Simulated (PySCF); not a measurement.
**B2H5NO: spin-spin couplings at several levels of theory**

How much do the spin-spin couplings of B2H5NO (`BOBN`) depend on the level of theory, and what does each level cost?

Programs: PySCF 2.14.0, with density-fitted response routines of our own. Each step states its level of theory. These are calculated values for one molecule in the gas phase, unless marked as measured. Atoms are numbered from 0 throughout.

**1. The starting structure**

9 atoms, charge 0, multiplicity 1; geometry from: GFN2-xTB. The atoms were then displaced at random by about 0.01 Å, so the start is not that level's minimum.

Bonds of the start (Å): B0–O1 1.27, O1–B2 1.31, B2–N3 1.44, B0–H4 1.21, B0–H5 1.19, B2–H6 1.19, N3–H7 0.99, N3–H8 1.01.

**2. Geometry optimisation at PBE0-D3(BJ)/def2-SVP**

What the job is given:

```
{"job": {"xc": "PBE0", "basis": "def2-SVP", "d3": "d3bj", "grid": 1, "shake": 0.01, "kind": "geom"}, "charge": 0, "multiplicity": 1}
B     -1.845270     0.052320    -0.005890
O     -0.597930     0.303720     0.015290
B      0.690790     0.526050     0.042420
N      1.645780    -0.543690     0.100110
H     -2.425090    -0.051360    -1.059040
H     -2.478430    -0.000770     1.000560
H      1.132300     1.629350     0.038480
H      2.624690    -0.432810     0.123430
H      1.310970    -1.499960     0.138160
```

Command:

```
> OMP_NUM_THREADS=1 python probes_run.py task.json out
```

This one command runs all jobs of the session in turn.

Log:

```text
step   0  E = -182.43612507  max force = 0.064579
step   1  E = -182.44154198  max force = 0.020509
step   2  E = -182.44088920  max force = 0.018781
step   3  E = -182.44313651  max force = 0.009112
step   4  E = -182.44393571  max force = 0.003402
step   5  E = -182.44408813  max force = 0.002685
step   6  E = -182.44425928  max force = 0.002403
step   7  E = -182.44433390  max force = 0.000712
step   8  E = -182.44434759  max force = 0.000740
step   9  E = -182.44436979  max force = 0.001059
step  10  E = -182.44440652  max force = 0.001682
step  11  E = -182.44447324  max force = 0.002186
step  12  E = -182.44496152  max force = 0.004914
step  13  E = -182.44510223  max force = 0.001994
step  14  E = -182.44519107  max force = 0.002432
step  15  E = -182.44529818  max force = 0.003272
step  16  E = -182.44549429  max force = 0.003579
step  17  E = -182.44551632  max force = 0.002054
step  18  E = -182.44560593  max force = 0.001790
step  19  E = -182.44568080  max force = 0.001980
step  20  E = -182.44575590  max force = 0.001689
step  21  E = -182.44583861  max force = 0.001480
step  22  E = -182.44592983  max force = 0.002142
step  23  E = -182.44615422  max force = 0.003312
step  24  E = -182.44645096  max force = 0.006747
step  25  E = -182.44677727  max force = 0.006627
step  26  E = -182.44722834  max force = 0.005638
step  27  E = -182.44736424  max force = 0.002108
step  28  E = -182.44741494  max force = 0.000708
step  29  E = -182.44742691  max force = 0.000858
step  30  E = -182.44743104  max force = 0.000753
step  31  E = -182.44742727  max force = 0.000407
step  32  E = -182.44742913  max force = 0.000085
optimisation converged
```

Wall time 59 s (1 thread of Arm Neoverse V1, shared host); peak memory 0.34 GiB.

Relaxation path: (the energy doesn't fall at every step)

```tsv
step	energy from step 0 (eV)	largest force component (eV/Å)
0	0.0000	3.3208
1	-0.1474	1.0546
2	-0.1296	0.9658
3	-0.1908	0.4686
4	-0.2125	0.1749
5	-0.2167	0.1381
6	-0.2213	0.1236
7	-0.2234	0.0366
8	-0.2237	0.0381
9	-0.2244	0.0545
10	-0.2253	0.0865
11	-0.2272	0.1124
12	-0.2405	0.2527
13	-0.2443	0.1025
14	-0.2467	0.1251
15	-0.2496	0.1683
16	-0.2549	0.1840
17	-0.2555	0.1056
18	-0.2580	0.0920
19	-0.2600	0.1018
20	-0.2621	0.0869
21	-0.2643	0.0761
22	-0.2668	0.1101
23	-0.2729	0.1703
24	-0.2810	0.3469
25	-0.2899	0.3408
26	-0.3021	0.2899
27	-0.3058	0.1084
28	-0.3072	0.0364
29	-0.3075	0.0441
30	-0.3077	0.0387
31	-0.3075	0.0209
32	-0.3076	0.0044
```

Distances of close pairs at the start and the end, largest changes first:

```tsv
bond	before (Å)	after (Å)	change (Å)
O1–B2	1.308	1.389	+0.081
B0–O1	1.273	1.349	+0.076
B2–N3	1.435	1.391	-0.044
N3–H7	0.985	1.009	+0.024
B2–H6	1.188	1.210	+0.022
B0–H5	1.190	1.211	+0.021
B0–H4	1.207	1.214	+0.008
N3–H8	1.014	1.013	-0.001
```

The next job starts from the end point, and lists it.

```tsv
at the end point	value
rotational constants (GHz, main isotopes)	45.261, 4.389, 4.003
dipole moment (D)	2.56
```

**3. J couplings: LDA/pcJ-1**

What the job is given:

```
{"job": {"kind": "j", "xc": "LDA", "basis": "pcJ-1"}, "charge": 0, "multiplicity": 1}
B     -1.771294     0.503793     0.348078
O     -0.667106    -0.269775     0.299680
B      0.581165     0.095804    -0.187730
N      1.620770    -0.821402    -0.074962
H     -1.743157     1.644931    -0.066617
H     -2.777963     0.020415     0.817214
H      0.759606     1.179946    -0.694891
H      2.557484    -0.630822    -0.399400
H      1.494722    -1.730995     0.351657
```

Method: LDA/pcJ-1 indirect spin-spin coupling, non-relativistic, gas phase.

Log:

```text
coarse grid: 7424 points
cycle   1  E = -181.0717555248  dE =  2.231e-01  |g| = 7.788e-01  |ddm| = 2.301e+00
cycle   2  E = -180.5614471983  dE =  5.103e-01  |g| = 1.771e+00  |ddm| = 2.284e+00
cycle   3  E = -181.1780641909  dE = -6.166e-01  |g| = 2.029e-01  |ddm| = 1.875e+00
cycle   4  E = -181.1854248152  dE = -7.361e-03  |g| = 1.069e-01  |ddm| = 1.754e-01
cycle   5  E = -181.1871270627  dE = -1.702e-03  |g| = 4.480e-02  |ddm| = 7.478e-02
cycle   6  E = -181.1876327568  dE = -5.057e-04  |g| = 6.388e-03  |ddm| = 3.801e-02
cycle   7  E = -181.1876439699  dE = -1.121e-05  |g| = 7.516e-04  |ddm| = 7.935e-03
cycle   8  E = -181.1876440990  dE = -1.291e-07  |g| = 1.288e-04  |ddm| = 7.116e-04
final grid: 71480 points
cycle   9  E = -181.2299836146  dE = -1.186e-04  |g| = 6.728e-03  |ddm| = 1.374e-02
cycle  10  E = -181.2299615419  dE =  2.207e-05  |g| = 1.255e-02  |ddm| = 1.066e-02
cycle  11  E = -181.2299898714  dE = -2.833e-05  |g| = 1.329e-03  |ddm| = 8.177e-03
cycle  12  E = -181.2299900688  dE = -1.973e-07  |g| = 8.084e-04  |ddm| = 1.116e-03
cycle  13  E = -181.2299901941  dE = -1.254e-07  |g| = 1.275e-04  |ddm| = 4.751e-04
cycle  14  E = -181.2299901984  dE = -4.266e-09  |g| = 1.763e-05  |ddm| = 1.211e-04
cycle  15  E = -181.2299901985  dE = -7.344e-11  |g| = 4.785e-06  |ddm| = 1.834e-05
converged SCF energy = -181.2299901985

Indirect spin-spin couplings (Hz)
  i      j    bonds     total        FC       PSO       DSO        SD
  0 B    1 O    1      1.408    -6.201     7.804    -0.071    -0.125
  0 B    2 B    2      3.037     3.247    -0.014    -0.195     0.000
  0 B    3 N    3     -2.644    -2.383    -0.186     0.058    -0.134
  0 B    4 H    1    115.377   115.544    -1.319     0.659     0.494
  0 B    5 H    1    122.566   122.674    -1.238     0.623     0.506
  0 B    6 H    3      3.394     3.614    -0.034    -0.158    -0.028
  0 B    7 H    4      0.617     0.643     0.572    -0.597    -0.000
  1 O    2 B    1     -3.806    -7.513     3.972    -0.122    -0.143
  1 O    3 N    2      4.430     4.860    -0.513    -0.004     0.088
  1 O    4 H    2      1.522     0.377     1.046     0.183    -0.084
  1 O    5 H    2    -13.997   -15.077     1.009     0.137    -0.065
  1 O    6 H    2     -2.571    -3.162     0.450     0.152    -0.011
  1 O    7 H    3     -7.651    -7.929    -0.038     0.339    -0.023
  1 O    8 H    3     -1.702    -2.221     0.466    -0.001     0.054
  2 B    3 N    1    -27.828   -30.408     3.060    -0.087    -0.393
  2 B    4 H    3      5.500     5.625    -0.095    -0.030    -0.000
  2 B    5 H    3      7.889     7.933     0.577    -0.632     0.010
  2 B    6 H    1    125.527   125.242    -1.197     1.079     0.403
  2 B    7 H    2      5.550     6.836    -0.237    -0.910    -0.139
  2 B    8 H    2     -1.935    -0.650    -0.203    -0.912    -0.169
  3 N    6 H    2    -10.245   -10.629     0.284     0.109    -0.009
  3 N    7 H    1    -72.387   -69.072    -2.673    -0.216    -0.427
  3 N    8 H    1    -68.635   -65.378    -2.621    -0.234    -0.402
  4 H    5 H    2     17.750    17.694     1.891    -1.944     0.110
  4 H    6 H    4     -0.224    -0.241    -0.809     0.801     0.025
  5 H    6 H    4     -0.495    -0.365     1.229    -1.362     0.003
  6 H    7 H    3      2.388     2.707     0.407    -0.726     0.000
  6 H    8 H    3      9.180     9.461     2.855    -3.170     0.034
  7 H    8 H    2      0.350    -0.517     6.336    -5.683     0.214
```

Run time: 9 s. Hardware: 1 thread of Arm Neoverse V1, shared host; peak memory 0.48 GiB.

Couplings of 1 Hz or more over one to four bonds, nine at most for each number, with means over like pairs (isotopes 11B, 1H, 15N, 17O):

```tsv
pair	bonds	J (Hz)	Fermi contact (Hz)	dihedral (°)
B2–H6	1	125.5	125.2	–
B0–H4	1	119.0	119.1	–
N3–H7	1	-70.5	-67.2	–
B2–N3	1	-27.8	-30.4	–
O1–B2	1	-3.8	-7.5	–
B0–O1	1	1.4	-6.2	–
H4–H5	2	17.8	17.7	–
N3–H6	2	-10.2	-10.6	–
O1–H4	2	-6.2	-7.3	–
O1–N3	2	4.4	4.9	–
B0–B2	2	3.0	3.2	–
O1–H6	2	-2.6	-3.2	–
B2–H7	2	1.8	3.1	–
B2–H4	3	6.7	6.8	–
H6–H7	3	5.8	6.1	–
O1–H7	3	-4.7	-5.1	–
B0–H6	3	3.4	3.6	-4
B0–N3	3	-2.6	-2.4	176
```

Means hide unlike values in this fixed geometry: O1–H4 from -14.0 to 1.5 Hz; B2–H7 from -1.9 to 5.5 Hz; H6–H7 from 2.4 to 9.2 Hz. They hold only if the pairs exchange fast.

Quadrupole couplings from the field gradients of the same density:

```tsv
atom	isotope	eQq/h (MHz)	η
O1	17O	5.830	0.49
B0	11B	4.312	0.36
B2	11B	2.913	0.55
N3	14N	-2.773	0.67
```

**4. Indirect couplings: PBE/pcJ-1**

The job, as its differences from that of step 3:

```diff
@@ -1,2 +1,2 @@
-{"job": {"kind": "j", "xc": "LDA", "basis": "pcJ-1"}, "charge": 0, "multiplicity": 1}
+{"job": {"kind": "j", "xc": "PBE", "basis": "pcJ-1"}, "charge": 0, "multiplicity": 1}
 B     -1.771294     0.503793     0.348078
```

Method: PBE/pcJ-1 indirect spin-spin coupling, non-relativistic, gas phase.

Log:

```text
coarse grid: 7424 points
cycle   1  E = -182.4168555975  dE =  2.413e-01  |g| = 7.717e-01  |ddm| = 2.309e+00
cycle   2  E = -181.9393107868  dE =  4.775e-01  |g| = 1.717e+00  |ddm| = 2.259e+00
cycle   3  E = -182.5217781702  dE = -5.825e-01  |g| = 1.990e-01  |ddm| = 1.853e+00
cycle   4  E = -182.5290012226  dE = -7.223e-03  |g| = 9.873e-02  |ddm| = 1.671e-01
cycle   5  E = -182.5304901547  dE = -1.489e-03  |g| = 4.107e-02  |ddm| = 7.220e-02
cycle   6  E = -182.5309182779  dE = -4.281e-04  |g| = 6.043e-03  |ddm| = 3.583e-02
cycle   7  E = -182.5309285076  dE = -1.023e-05  |g| = 7.078e-04  |ddm| = 7.476e-03
cycle   8  E = -182.5309286182  dE = -1.106e-07  |g| = 1.277e-04  |ddm| = 6.301e-04
final grid: 71480 points
cycle   9  E = -182.5686077844  dE = -1.231e-04  |g| = 1.307e-02  |ddm| = 1.855e-02
cycle  10  E = -182.5685069553  dE =  1.008e-04  |g| = 2.634e-02  |ddm| = 1.982e-02
cycle  11  E = -182.5686368957  dE = -1.299e-04  |g| = 2.711e-03  |ddm| = 1.535e-02
cycle  12  E = -182.5686386550  dE = -1.759e-06  |g| = 8.461e-04  |ddm| = 3.451e-03
cycle  13  E = -182.5686387486  dE = -9.356e-08  |g| = 4.639e-04  |ddm| = 7.577e-04
cycle  14  E = -182.5686387953  dE = -4.671e-08  |g| = 3.038e-05  |ddm| = 2.827e-04
cycle  15  E = -182.5686387954  dE = -1.705e-10  |g| = 1.264e-05  |ddm| = 3.649e-05
converged SCF energy = -182.5686387954

Indirect spin-spin couplings (Hz)
  i      j    bonds     total        FC       PSO       DSO        SD
  0 B    1 O    1     -1.459    -8.576     7.337    -0.071    -0.149
  0 B    2 B    2      2.434     2.636    -0.002    -0.195    -0.005
  0 B    3 N    3     -2.870    -2.602    -0.182     0.058    -0.144
  0 B    4 H    1    138.261   138.306    -1.268     0.653     0.570
  0 B    5 H    1    146.666   146.659    -1.192     0.618     0.581
  0 B    6 H    3      3.512     3.732    -0.034    -0.157    -0.029
  0 B    7 H    4      0.822     0.841     0.578    -0.597    -0.000
  0 B    8 H    4     -0.179    -0.222     0.537    -0.517     0.022
  1 O    2 B    1     -6.400   -10.004     3.849    -0.122    -0.123
  1 O    3 N    2      5.029     5.432    -0.481    -0.004     0.083
  1 O    4 H    2      0.957    -0.149     1.007     0.183    -0.084
  1 O    5 H    2    -15.675   -16.709     0.966     0.136    -0.068
  1 O    6 H    2     -3.262    -3.854     0.441     0.152    -0.001
  1 O    7 H    3     -8.456    -8.729    -0.045     0.339    -0.021
  1 O    8 H    3     -1.572    -2.070     0.446    -0.002     0.053
  2 B    3 N    1    -32.931   -35.306     2.913    -0.087    -0.451
  2 B    4 H    3      5.640     5.765    -0.096    -0.030     0.002
  2 B    5 H    3      8.845     8.883     0.585    -0.632     0.009
  2 B    6 H    1    150.476   150.131    -1.183     1.072     0.457
  2 B    7 H    2      5.980     7.228    -0.194    -0.911    -0.143
  2 B    8 H    2     -2.666    -1.402    -0.173    -0.913    -0.178
  3 N    6 H    2    -11.063   -11.433     0.276     0.109    -0.015
  3 N    7 H    1    -81.700   -78.451    -2.646    -0.216    -0.387
  3 N    8 H    1    -77.670   -74.481    -2.594    -0.234    -0.362
  4 H    5 H    2     21.029    20.943     1.892    -1.950     0.144
  5 H    6 H    4     -0.485    -0.357     1.232    -1.363     0.003
  6 H    7 H    3      2.679     2.995     0.414    -0.729    -0.001
  6 H    8 H    3     11.648    11.923     2.863    -3.173     0.034
  7 H    8 H    2     -0.012    -0.941     6.404    -5.696     0.222
```

It took 15 s on 1 thread of Arm Neoverse V1, shared host; peak memory 0.43 GiB.

Key values: J(B2,H6) 150.5 Hz, J(B0,H4) 142.5 Hz, J(N3,H7) -79.7 Hz (means over like pairs).

**5. Spin-spin couplings: KT2/pcJ-1**

The job, as its differences from that of step 4:

```diff
@@ -1,2 +1,2 @@
-{"job": {"kind": "j", "xc": "PBE", "basis": "pcJ-1"}, "charge": 0, "multiplicity": 1}
+{"job": {"kind": "j", "xc": "KT2", "basis": "pcJ-1"}, "charge": 0, "multiplicity": 1}
 B     -1.771294     0.503793     0.348078
```

Method: KT2/pcJ-1 indirect spin-spin coupling, non-relativistic, gas phase.

Log:

```text
coarse grid: 7424 points
cycle   1  E = -185.6380129109  dE =  2.671e-01  |g| = 8.253e-01  |ddm| = 2.297e+00
cycle   2  E = -185.1052004407  dE =  5.328e-01  |g| = 1.781e+00  |ddm| = 2.364e+00
cycle   3  E = -185.7581161075  dE = -6.529e-01  |g| = 1.933e-01  |ddm| = 1.977e+00
cycle   4  E = -185.7649528505  dE = -6.837e-03  |g| = 1.022e-01  |ddm| = 1.788e-01
cycle   5  E = -185.7667434477  dE = -1.791e-03  |g| = 3.583e-02  |ddm| = 7.376e-02
cycle   6  E = -185.7670761799  dE = -3.327e-04  |g| = 6.268e-03  |ddm| = 3.259e-02
cycle   7  E = -185.7670871100  dE = -1.093e-05  |g| = 7.727e-04  |ddm| = 8.293e-03
cycle   8  E = -185.7670872614  dE = -1.514e-07  |g| = 3.309e-04  |ddm| = 1.084e-03
final grid: 71480 points
cycle   9  E = -185.7921222039  dE = -4.892e-04  |g| = 1.259e-02  |ddm| = 2.736e-02
cycle  10  E = -185.7921014909  dE =  2.071e-05  |g| = 1.386e-02  |ddm| = 1.661e-02
cycle  11  E = -185.7921357061  dE = -3.422e-05  |g| = 5.077e-03  |ddm| = 1.233e-02
cycle  12  E = -185.7921408666  dE = -5.161e-06  |g| = 1.125e-03  |ddm| = 3.481e-03
cycle  13  E = -185.7921412061  dE = -3.395e-07  |g| = 2.286e-04  |ddm| = 9.806e-04
cycle  14  E = -185.7921412139  dE = -7.750e-09  |g| = 9.596e-05  |ddm| = 2.187e-04
cycle  15  E = -185.7921412158  dE = -1.983e-09  |g| = 1.043e-05  |ddm| = 8.136e-05
cycle  16  E = -185.7921412159  dE = -2.530e-11  |g| = 3.195e-06  |ddm| = 1.032e-05
converged SCF energy = -185.7921412159

Indirect spin-spin couplings (Hz)
  i      j    bonds     total        FC       PSO       DSO        SD
  0 B    1 O    1      5.158    -1.320     6.741    -0.071    -0.192
  0 B    2 B    2      2.011     2.221     0.000    -0.196    -0.015
  0 B    3 N    3     -2.559    -2.314    -0.172     0.058    -0.132
  0 B    4 H    1    144.775   144.867    -1.192     0.640     0.460
  0 B    5 H    1    155.828   155.875    -1.120     0.603     0.470
  0 B    6 H    3      3.402     3.614    -0.023    -0.158    -0.030
  0 B    7 H    4      0.789     0.810     0.580    -0.599    -0.002
  0 B    8 H    4     -0.268    -0.302     0.533    -0.518     0.019
  1 O    2 B    1     -0.392    -3.721     3.593    -0.122    -0.142
  1 O    3 N    2      4.481     4.841    -0.475    -0.004     0.119
  1 O    4 H    2      2.095     1.020     0.962     0.184    -0.071
  1 O    5 H    2    -18.351   -19.358     0.924     0.137    -0.054
  1 O    6 H    2     -3.322    -3.901     0.422     0.154     0.002
  1 O    7 H    3     -9.525    -9.799    -0.053     0.340    -0.013
  1 O    8 H    3     -1.359    -1.869     0.441    -0.001     0.070
  2 B    3 N    1    -27.470   -29.593     2.667    -0.087    -0.457
  2 B    4 H    3      5.776     5.899    -0.090    -0.031    -0.001
  2 B    5 H    3      9.981    10.013     0.588    -0.634     0.014
  2 B    6 H    1    160.007   159.711    -1.142     1.058     0.380
  2 B    7 H    2      7.111     8.313    -0.122    -0.916    -0.165
  2 B    8 H    2     -3.137    -1.914    -0.111    -0.917    -0.195
  3 N    4 H    4      0.226     0.246    -0.123     0.108    -0.006
  3 N    6 H    2    -13.578   -13.935     0.259     0.110    -0.011
  3 N    7 H    1    -88.996   -85.732    -2.585    -0.209    -0.469
  3 N    8 H    1    -83.993   -80.790    -2.536    -0.227    -0.439
  4 H    5 H    2     28.095    28.034     1.908    -1.969     0.121
  4 H    6 H    4     -0.842    -0.856    -0.809     0.799     0.023
  5 H    6 H    4     -0.854    -0.724     1.236    -1.369     0.003
  5 H    7 H    5      0.197     0.284     1.263    -1.375     0.024
  6 H    7 H    3      2.670     2.993     0.417    -0.738    -0.002
  6 H    8 H    3     15.324    15.589     2.878    -3.184     0.040
  7 H    8 H    2     -2.490    -3.490     6.449    -5.737     0.288
```

Wall time 16 s (1 thread of Arm Neoverse V1, shared host); peak memory 0.43 GiB.

This run: J(B2,H6) 160.0 Hz, J(B0,H4) 150.3 Hz, J(N3,H7) -86.5 Hz (means over like pairs).

(Part 1 of 3 ends here.)
